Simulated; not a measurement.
# PaCl2 (CdI2 type): response to moved atoms and strain

Aim: move atoms of PaCl2 (CdI2 type) or strain its cell, and read the forces, the stress and the rise in energy. The cell was built by placing the elements on the sites of a structure type; the runs don't test whether it is the stable form.

Computed with an electronic-structure code (DFT PBE, scalar-relativistic, plane waves, PAW, unless a step's input says otherwise).

10 further runs of the same task are left out: 3 that didn't finish, 7 set aside as unsound or not needed.

**1. The structure to begin with**

It takes space group P-3m1 (No. 164, trigonal). The conventional cell has a = 3.431 Å, b = 3.431 Å, c = 11.535 Å, α = 90.00°, β = 90.00°, γ = 120.00°. Pa (site symmetry -3m) is surrounded by 6 Cl at 2.81 Å. Cl (site symmetry 3m) has 3 Pa at 2.81 Å as nearest neighbours.

As a file:

```
CELL_PARAMETERS angstrom
3.43083 0.00000 0.00000
-1.71541 2.97119 0.00000
0.00000 0.00000 11.53479
ATOMIC_POSITIONS crystal
Pa 0.00000 0.00000 0.00000
Cl 0.33333 0.66667 0.17232
Cl 0.66667 0.33333 0.82768
```

An earlier run at PBE left this cell at 39.194 Å³/atom and 0.00 GPa (12×12×4 mesh).

The changes: atom 1 (Pa) moved 0.08 Å along x; atom 1 (Pa) moved 0.12 Å along z; strain e1 = +0.02, atoms carried along; strain e1 = -0.01, atoms carried along.

**2. Atom 1 (Pa) moved 0.08 Å along x**

input.yaml reads:

```yaml
crystal:
  lattice:
    - [3.4308295167, 0.0, 0.0]
    - [-1.7154147583, 2.9711855175, 0.0]
    - [0.0, 0.0, 11.5347946488]
  atoms:
    - { symbol: Pa, position: [0.0233179759, 0.0, 0.0], spin: 0.05 }
    - { symbol: Cl, position: [0.3333333333, 0.6666666667, 0.1723206046] }
    - { symbol: Cl, position: [0.6666666667, 0.3333333333, 0.8276793954] }
basis:
  ecutwfc: 420
  ecutrho_ratio: 4
kpoints:
  mp_grid: { grid: [12, 12, 4] }
hamiltonian:
  xc: pbe
scf:
  occupations: { method: gaussian, width: 0.05 }
  lower_state_search: "off"
output:
  forces: true
  stress: true
  eigenvalues: true
  populations: true
  write_density: true
  write_potential: true
  elf: true
  volumetric_format: npy
magnetization:
  spin_polarized: true
checkpoint:
  read: start.run
  write: ck
  compress: false
  write_wavefunctions: false
  write_every: 100000
```

start.run holds the converged state of the cell before the atoms were moved.

The run is started by

```
$ dft run input.yaml --threads 2 --pin off --max-ram 3072MiB --backend cpu --events-out ev --progress --plain --runs-dir out
```

The program printed:

```text
Warning: checkpoint.read: the run can stay near the saved state's solution: 1 site(s) moved relative to the saved geometry (max |Δs| = 2.332e-2 fractional); the SCF starts from the saved state under `checkpoint.density_extrapolation: transplant`, in force with no word given. A run without `checkpoint.read` takes nothing of the state. A lower free energy from it at the same positions (and U, V and field ramp, if any) shows a solution that this start missed, and an equal or higher one rules none out (checkpoint.read, Limitations, in the input reference)
Warning: RAYON_NUM_THREADS=2 ignored (pool sized by the plan → 2); use --threads N
Pa: projections on atomic orbitals take those of the free atom [Xe 4f14 5d10] 5f2 6s2 6p6 6d1 7s2, of charge +0.00 (hamiltonian.pseudopotentials.projection_atoms); the dataset's partial waves leave at most 6.5e-5 of an orbital's norm unspanned inside its sphere
band count auto-derived: 23 (N_el = 27.0; filled up to band 14; 18 by the electrons, moments and atoms)
Engine: dft, aarch64-unknown-linux-gnu
Pseudopotentials: kind: paw
Pseudopotential: Pa, paw, valence charge 13, recommended cutoff 420 eV (normal), Pa.paw
Pseudopotential: Cl, paw, valence charge 7, recommended cutoff 420 eV (normal), Cl.paw
Functional definition: PBE
  parameter kappa = 0.804
  parameter beta = 0.06672455060314922
  exchange = pbe_x(kappa = kappa, mu = beta*pi^2/3)
  correlation = pbe_c(beta = beta)
scf.n_extra_bands: the run solves 32 bands and not the automatic 23, as the state that it takes up was solved on those
Crystal: 3 atoms, lattice volume = 117.581 Å³
Basis set: ecut = 420 eV, 2307 PW (Γ), exchange–correlation on 48×48×160 points (8 copies of the dense FFT grid, shifted against one another)
Bands: 32, of which v1, the nominal top of the filled ones, is band 14 counted from 1 (13 counted from 0)
Symmetry: 2 space group operations
Space group: C2 (ITA 5), of the structure as read, at distance tolerance 4.9e-5 Å
Magnetic group: BNS 5.13 (UNI 20), of the structure as read, at distance tolerance 4.9e-5 Å
k-points: 164 of 576 (time reversal used)
Non-local potential: Pa, projectors of the file, l = 0: 3, l = 1: 2, l = 2: 2, l = 3: 3
Non-local potential: Cl, projectors of the file, l = 0: 2, l = 1: 2, l = 2: 2
PAW form: soft (Blöchl's): semilocal exchange-correlation on the pseudo side does not see the compensation charge
PAW one-centre angular grid: Pa, 590 points (default); XC on 64 Gauss nodes
PAW one-centre angular grid: Cl, 110 points (default); XC on 64 Gauss nodes
Initial density: read from a saved state, or passed on in memory by an earlier SCF of this step, an earlier step, the calling program or the single point that the run made first, carried with its atoms to this geometry
Starting moments: Σ|m| = 0.05 μB on 1 of 3 sites; this step starts from the density that it was given
Initial wavefunctions: pseudopotential atomic-orbital guess
Functional: x = pbe(κ = 0.804, μ = 0.2195149727645171), c = pbe(β = 0.06672455060314922)
iter 1 solved again at ethr=4.72e-5 eV; its pass at ethr=3.10e-3 eV (dr2=1.27e-2 eV) is discarded
SCF iter   1: F=—  HF=-15811.564112 eV  |F-HF|=—  |Δ(HF+E_count)|=         —  Δρ=1.98e-3 (↑1.98e-3 ↓1.94e-3)  dr2=1.27e-2  dr2_m=2.12e-6  M=-0.000 μB ∫|m|=0.001 μB  β_m=0.30  ethr=4.72e-5  ⟨swp⟩=3.4  Hψ=74298  notcnv=0  defer=2
preconditioner: auto → none  [insulator: Δε(μ)=0.122 eV  Ē_g=14.498 eV  σ=0.050 eV  W_gap=0.73  n_scr=12 (ndim 8)  ℏωp=17.1 eV  f_vac=0.400  D(μ)=0.73/eV (n_scr^D=2)  ε∞_Penn≈2.4]
SCF iter   2: F=—  HF=-15811.561134 eV  |F-HF|=—  |Δ(HF+E_count)|=   2.98e-3  Δρ=1.19e-3 (↑1.19e-3 ↓1.17e-3)  dr2=3.15e-3  dr2_m=1.22e-6  M=-0.000 μB ∫|m|=0.001 μB  β_m=0.44  ethr=4.71e-5  ⟨swp⟩=2.0  Hψ=14544  notcnv=0  defer=10
SCF iter   3: F=—  HF=-15811.560925 eV  |F-HF|=—  |Δ(HF+E_count)|=   2.09e-4  Δρ=3.71e-4 (↑3.64e-4 ↓3.71e-4)  dr2=2.06e-4  dr2_m=2.90e-7  M=-0.000 μB ∫|m|=0.000 μB  β_m=0.58  ethr=1.17e-5  ⟨swp⟩=2.0  Hψ=17810  notcnv=0  defer=10
SCF iter   4: F=—  HF=-15811.561143 eV  |F-HF|=—  |Δ(HF+E_count)|=   2.18e-4  Δρ=2.41e-4 (↑2.41e-4 ↓2.41e-4)  dr2=6.44e-4  dr2_m=5.49e-8  M=-0.000 μB ∫|m|=0.000 μB  β_m=0.58  ethr=7.65e-7  ⟨swp⟩=2.0  Hψ=14379  notcnv=0  defer=10
SCF iter   5: F=—  HF=-15811.561048 eV  |F-HF|=—  |Δ(HF+E_count)|=   9.50e-5  Δρ=4.68e-5 (↑4.68e-5 ↓4.50e-5)  dr2=8.47e-6  dr2_m=2.00e-8  M=-0.000 μB ∫|m|=0.000 μB  β_m=0.58  ethr=7.65e-7  ⟨swp⟩=2.6  Hψ=13648  notcnv=0  defer=10
SCF iter   6: F=—  HF=-15811.561051 eV  |F-HF|=—  |Δ(HF+E_count)|=   2.76e-6  Δρ=1.23e-5 (↑1.19e-5 ↓1.23e-5)  dr2=5.84e-7  dr2_m=4.59e-9  M=-0.000 μB ∫|m|=0.000 μB  β_m=0.57  ethr=3.14e-8  ⟨swp⟩=2.7  Hψ=15033  notcnv=0  defer=10
SCF iter   7: F=—  HF=-15811.561051 eV  |F-HF|=—  |Δ(HF+E_count)|=   1.01e-7  Δρ=5.28e-6 (↑4.55e-6 ↓5.28e-6)  dr2=1.07e-7  dr2_m=1.16e-9  M=-0.000 μB ∫|m|=0.000 μB  β_m=0.51  ethr=3.70e-10  ⟨swp⟩=12.5  Hψ=72898  notcnv=0
iter 8 did not close the SCF: its close was put off for a magnetic moment that had not settled (scf_convergence_deferred on its scf_iter line)
SCF iter   8: F=-15811.561051 eV  HF=-15811.561051 eV  |F-HF|=2.24e-9  |Δ(HF+E_count)|=   1.95e-8  Δρ=1.60e-6 (↑1.16e-6 ↓1.60e-6)  dr2=5.13e-9  dr2_m=4.05e-10  M=-0.000 μB ∫|m|=0.000 μB  β_m=0.68  ethr=3.70e-10  ⟨swp⟩=9.0  Hψ=44497  notcnv=0
iter 9 did not close the SCF: its close was put off for a magnetic moment that had not settled (scf_convergence_deferred on its scf_iter line)
SCF iter   9: F=-15811.561051 eV  HF=-15811.561051 eV  |F-HF|=9.64e-11  |Δ(HF+E_count)|=  4.66e-10  Δρ=4.69e-7 (↑4.69e-7 ↓2.25e-7)  dr2=3.05e-10  dr2_m=6.26e-11  M=-0.000 μB ∫|m|=0.000 μB  β_m=0.76  ethr=1.90e-11  ⟨swp⟩=6.2  Hψ=46322  notcnv=0
SCF iter  10: F=-15811.561051 eV  HF=-15811.561051 eV  |F-HF|=3.64e-12  |Δ(HF+E_count)|=  4.37e-11  Δρ=1.22e-7 (↑1.22e-7 ↓8.62e-8)  dr2=1.46e-11  dr2_m=8.30e-12  M=-0.000 μB ∫|m|=0.000 μB  ethr=1.13e-12  ⟨swp⟩=5.2  Hψ=41335  notcnv=0
WARN: the starting moments were not kept: the SCF closed with an absolute magnetisation of 4.0e-6 μB, where they sum to 0.05 μB in size (1 site). That is at most 0.1 of that sum. Measured as dr2_m measures the in/out step, that magnetisation stands 2.4e-12 eV from none, at or under the dr2_threshold of 1.0e-7 eV: it is no larger than a step whose dr2_m would equal this threshold. The system may hold no moment; this SCF shows only that its start led to no more than that. This SCF took its magnetisation from a saved state (the deck's checkpoint.read, a session's seed or a resume), or from the single point or search that the run made first, and not from the starting moments. Where the run's atoms have moved since that state, how it is taken is a key of its own (checkpoint.density_extrapolation: follow_atoms, where typed, takes the whole of its magnetisation to them with its atoms, but for some exceptions; the density_extrapolation keyword of a session's seed is the same key). To be rid of a resumed run's state, run its deck in a fresh run directory. To be rid of the state of a single point that the run made first, give starting moments in the input or, where a deck that gives them still makes one, type scf.lower_state_search: off. To try another start, run it without that state.
SCF 1 converged in 10 iterations: F = -15811.561051 eV  dr2 = 1.46e-11
WARN: The output density's exchange-correlation potential varies sharply where the density is thin. Do not read a vacuum level from v_tot or v_xc, or from such a field of the output density. On a cell that repeats whose density bears no net charge and no dipole along the vacuum's axis use v_es (v_loc + v_h of the components); under efield.dipole_correction with no amplitude use v_es + v_field, which holds any external_charges[].barrier, or the levels of the report's work_function block, which leave it out; under a non-zero efield.amplitude the vacuum is tilted and has no level; on a cell that repeats and bears such a dipole with no correction it is tilted too, and efield.dipole_correction with no amplitude gives each side of its ramp a level where efield: is served; in a cell that repeats whose density bears a net charge (total_charge, or a fill off its count) it is curved and has none; of a slab under crystal.periodic whose density bears no net charge use v_es, which has a level on each side, short of where the two are joined; of another it falls or rises all the way out and has none; of a slab beside external_charges read slab_vacuum_level instead, which it has where they leave it neutral. The grid or the basis barely resolves most such structure, and the values can differ between equally converged runs; as a rule a tighter scf.convergence.dr2_threshold does not remove it. Where the density itself ripples (under the LDA too) a higher basis.ecutwfc lessens it. The files hold the spikes' plane waves up to the density's cutoff. Files: v_tot_of_output_density and the like, and their columns of v_z.tsv (output.write_potential); v_xc_of_output_density and the like, and their columns of v_comp_z.tsv (output.write_potential_components). Measured: with its Gaussian average of σ = 0.25 Å subtracted twice, the exchange-correlation potential is over 0.1 eV at 3910 of the grid points where the equally averaged density (valence and model cores) is under 1e-3 e/Å³, and 1.07 eV at the most among them, at an averaged density of 2.2e-5 e/Å³. The input density's (outcome.potential() and, of a run that writes arrays, v_tot and v_xc) is over 0.1 eV, so measured, at 3910 points of its own thin density, 1.07 eV at the most. See output.write_potential in the manual, Limitations
SCF converged after 10 iterations
Magnetization: -0.0000 μB (13.5000 up, 13.5000 down)
Absolute magnetization: 0.0000 μB (∫|ρ↑−ρ↓|, with the PAW one-centre terms)
Spin contamination: 0.0000 ħ² per cell (⟨S²⟩ above its minimum at these occupations)
Per-site moments (μB) at R_I (Å): [(-5.831879139452991e-7, 1.1376587641932583), (4.19593741251412e-8, 1.1376587641932583), (4.195937415180135e-8, 1.1376587641932583)]
Free energy (F): -15811.561051 eV
Harris-Foulkes:  -15811.561051 eV  (|F-HF|=3.64e-12)
Internal energy: -15811.560118 eV  (E = F + TS)
E sigma→0 (E₀):  -15811.560585 eV
Entropy (-TS):   -0.000933 eV (-0.311 meV/atom)
Fermi energy:    4.561919 eV
--- Per-component energies (eV) ---
  E_band       = -201.290989
  E_kinetic    = 572.031931
  E_local      = -4371.651227  (includes V_loc(G=0)·N_el)
  E_nonlocal   = 246.524654
  E_hartree    = 1934.784882
  E_xc         = -450.104979
  E_vxc        = -423.412182  (∫ρ·V_xc dr)
  E_paw        = -13778.588530  (= ΣΔE_a)
  E_vpaw       = -94.354106  (= ΣTr[D̂ρ^β])
  E_aug_tail   = 0.000184  (compensation charges beyond the density's cutoff)
  E_ewald      = 35.442967
  E_smearing   = -0.000933  (= −TS)
  E_closure    = -0.000000  (closes the sum)
  Σ components = -15811.561051   (vs F -15811.561051, Δ=0.00e0)
--- Forces (eV/Å), atoms counted from 1 ---
  atom   1  Pa    -0.43522552     0.00000000     0.00000000
  atom   2  Cl     0.21761457    -0.01093026     0.02531953
  atom   3  Cl     0.21761457     0.01093026    -0.02531953
  max |Σ_I F_I| component: 3.61e-6 eV/Å
--- Stress (GPa, compression-positive) ---
        0.068611      -0.000000      -0.000000
       -0.000000       0.041795      -0.059207
       -0.000000      -0.059207       0.136034
  P = ⅓ Tr σ = 0.0821 GPa (0.821 kbar)
--- Band table (eV; the first three rows and the last of 328) ---
  k-point 0 ↑: bands = ["-37.7576", "-15.5638", "-13.1852", "-13.1775", "-12.4417", "-10.9303", "-1.6319", "-0.2789", "0.6269", "0.6318", "0.9041", "0.9071", "3.5175", "4.1949", "5.1426", "5.3073", "5.3094", "5.7514", "5.7635", "6.3313", "6.4669", "6.4683", "7.6931", "8.9119", "9.0404", "9.0597", "9.7412", "11.2777", "14.0750", "14.6598", "14.6882", "15.6917"]
  k-point 1 ↑: bands = ["-37.7576", "-15.5638", "-13.1852", "-13.1775", "-12.4417", "-10.9304", "-1.6315", "-0.2799", "0.6269", "0.6318", "0.9042", "0.9071", "3.5205", "4.1945", "5.1394", "5.3074", "5.3094", "5.7514", "5.7635", "6.3313", "6.4668", "6.4683", "7.7644", "8.6395", "9.0407", "9.0585", "10.1050", "11.1323", "13.9733", "14.6596", "14.6884", "15.6599"]
  k-point 2 ↑: bands = ["-37.7576", "-15.5638", "-13.1852", "-13.1775", "-12.4417", "-10.9304", "-1.6310", "-0.2809", "0.6269", "0.6319", "0.9042", "0.9071", "3.5236", "4.1941", "5.1362", "5.3074", "5.3094", "5.7514", "5.7635", "6.3313", "6.4667", "6.4683", "7.8691", "8.4045", "9.0408", "9.0583", "10.5690", "10.8142", "13.8792", "14.6597", "14.6887", "15.6376"]
  k-point 163 ↓: bands = ["-37.5699", "-15.2982", "-14.5620", "-14.2349", "-11.4949", "-11.3808", "-1.6007", "-0.9998", "-0.6838", "-0.6452", "0.1775", "0.3032", "4.1254", "4.3817", "4.9617", "5.2983", "5.3527", "5.6673", "5.8177", "6.6531", "7.5921", "8.7531", "9.2817", "10.1393", "11.3126", "12.3509", "13.0406", "13.2361", "13.8007", "14.0524", "14.3729", "15.2342"]
--- Löwdin populations: 3 sites ---
  site symbol       q [e]    m [muB]
     0     Pa     12.9622    -0.0000
     1     Cl      6.9658     0.0000
     2     Cl      6.9658     0.0000
  spilling = 0.003933 (of n_electrons = 27.000000)
```

Run time: 75 s. Hardware: 2 threads of Arm Neoverse V2, shared host; peak memory 1.1 GiB.

This gives: volume 39.194 Å³/atom, pressure 0.08 GPa, metallic, no moment left.

Forces on the atoms, as numbers:

| atom | x (eV/Å) | y (eV/Å) | z (eV/Å) |
| --- | --- | --- | --- |
| Pa1 | -0.435 | 0.000 | 0.000 |
| Cl2 | 0.218 | -0.011 | 0.025 |
| Cl3 | 0.218 | 0.011 | -0.025 |

Axes a, b and c in the maps are those of this run's conventional cell (a, b, c = 5.942, 3.431, 11.535 Å).

Density in a lattice plane of the grid's cell (edges 5.94 and 11.53 Å, at 0.000 of the third edge), which holds Pa and Cl.

Ten even steps from ' ' (0.00 e/Å³) to '@' (2.13 e/Å³):
```
@@##::          ....::##
::..        ..--==--....
            ::##--%%::  
            ::##++##::  
              ::--::    
                        
                        
                        
                        
                        
                        
                        
                        
                        
      ::--::            
    ::##++##::          
    ::%%--##::          
::....--==--..        ..
@@##::....          ::##
@@@@==..          ..==@@
```
Columns run along the first of these edges and rows up along the second, over one cell in 12 and 20 even steps from the bottom left corner. Atoms in the plane (fractional): Pa at (1.00, 0.00), Cl at (0.33, 0.17), Cl at (0.67, 0.83).

ELF in the same plane.

Ten even steps from ' ' (0.00) to '@' (0.90):
```
**##++==**==..::--..--%%
++--  ......==%%%%%%----
          ::%%%%==%%@@::
          ::%%@@##@@@@::
          ..##@@@@@@##..
            ::**##**::  
              ..::..    
                        
                        
                        
                        
                        
      ..::..            
    ::**##**::          
  ..##@@@@@@##..        
  ::@@@@##@@%%::        
  ::@@%%==%%%%::        
++----%%%%%%==......  --
**%%--..--::..==**==++##
  ==%%==++==::==++==%%==
```
Columns run along the first of these edges and rows up along the second, over one cell in 12 and 20 even steps from the bottom left corner. Atoms in the plane (fractional): Pa at (1.00, 0.00), Cl at (0.33, 0.17), Cl at (0.67, 0.83).

Both are smooth fields of the valence electrons: close to the nuclei they are not physical.

Maxima of ELF outside the ion cores: 0.90 beside Cl, off the lines to its neighbours, 0.7 Å from Cl; 0.88 in the shell around Cl, 0.8 Å from Cl; 0.65 between the atoms, 2.0 Å from Pa.

**3. Atom 1 (Pa) moved 0.12 Å along z**

input.yaml: that of step 2 with these lines changed.

```diff
@@ -6,3 +6,3 @@
   atoms:
-    - { symbol: Pa, position: [0.0233179759, 0.0, 0.0], spin: 0.05 }
+    - { symbol: Pa, position: [0.0, 0.0, 0.0104033061], spin: 0.05 }
     - { symbol: Cl, position: [0.3333333333, 0.6666666667, 0.1723206046] }
@@ -24,6 +24,2 @@
   populations: true
-  write_density: true
-  write_potential: true
-  elf: true
-  volumetric_format: npy
 magnetization:
```

start.run holds the converged state of the cell before the atoms were moved.

The run is started by

```
$ dft run input.yaml --threads 2 --pin off --max-ram 3072MiB --backend cpu --events-out ev --progress --plain --runs-dir out
```

The program printed, cut to the lines that bear on the results:

```text
Warning: checkpoint.read: the run can stay near the saved state's solution: 1 site(s) moved relative to the saved geometry (max |Δs| = 1.040e-2 fractional); the SCF starts from the saved state under `checkpoint.density_extrapolation: transplant`, in force with no word given. A run without [...]
Warning: RAYON_NUM_THREADS=2 ignored (pool sized by the plan → 2); use --threads N
Pa: projections on atomic orbitals take those of the free atom [Xe 4f14 5d10] 5f2 6s2 6p6 6d1 7s2, of charge +0.00 (hamiltonian.pseudopotentials.projection_atoms); the dataset's partial waves leave at most 6.5e-5 of an orbital's norm unspanned inside its sphere
band count auto-derived: 23 (N_el = 27.0; filled up to band 14; 18 by the electrons, moments and atoms)
[...]
Pseudopotentials: kind: paw
Pseudopotential: Pa, paw, valence charge 13, recommended cutoff 420 eV (normal), Pa.paw
Pseudopotential: Cl, paw, valence charge 7, recommended cutoff 420 eV (normal), Cl.paw
Functional definition: PBE
[...]
scf.n_extra_bands: the run solves 32 bands and not the automatic 23, as the state that it takes up was solved on those
Crystal: 3 atoms, lattice volume = 117.581 Å³
[...]
WARN: the starting moments were not kept: the SCF closed with an absolute magnetisation of 9.1e-6 μB, where they sum to 0.05 μB in size (1 site). That is at most 0.1 of that sum. Measured as dr2_m measures the in/out step, that magnetisation stands 7.4e-12 eV from none, at or under the [...]
SCF converged after 13 iterations
Magnetization: 0.0000 μB (13.5000 up, 13.5000 down)
Absolute magnetization: 0.0000 μB (∫|ρ↑−ρ↓|, with the PAW one-centre terms)
Spin contamination: 0.0000 ħ² per cell (⟨S²⟩ above its minimum at these occupations)
Per-site moments (μB) at R_I (Å): [(9.83940909428359e-7, 1.123013305805544), (3.7324763012093e-8, 1.123013305805544), (7.564434229937692e-9, 1.193106397635325)]
Free energy (F): -15811.450893 eV
[...]
E sigma→0 (E₀):  -15811.450384 eV
Entropy (-TS):   -0.001019 eV (-0.340 meV/atom)
Fermi energy:    4.515201 eV
[...]
--- Forces (eV/Å), atoms counted from 1 ---
  atom   1  Pa    -0.00000000     0.00000000    -2.13038234
  atom   2  Cl     0.00000000     0.00000000     1.18389944
  atom   3  Cl     0.00000000     0.00000000     0.94647910
[...]
--- Stress (GPa, compression-positive) ---
        0.383245       0.000000       0.000000
        0.000000       0.383245       0.000000
        0.000000       0.000000       0.287235
  P = ⅓ Tr σ = 0.3512 GPa (3.512 kbar)
--- Band table (eV; the first three rows and the last of 138) ---
[...]
--- Löwdin populations: 3 sites ---
  site symbol       q [e]    m [muB]
     0     Pa     12.9673     0.0000
     1     Cl      6.8968    -0.0000
     2     Cl      7.0260     0.0000
  spilling = 0.004069 (of n_electrons = 27.000000)
```

Run time: 30 s. Hardware: 2 threads of Arm Neoverse V2, shared host; peak memory 0.66 GiB.

Result: volume 39.194 Å³/atom, pressure 0.35 GPa, no gap, no moment left.

Forces on the atoms, as numbers:

| atom | x (eV/Å) | y (eV/Å) | z (eV/Å) |
| --- | --- | --- | --- |
| Pa1 | 0.000 | 0.000 | -2.130 |
| Cl2 | 0.000 | 0.000 | 1.184 |
| Cl3 | 0.000 | 0.000 | 0.946 |

[end of part 1 of 2]
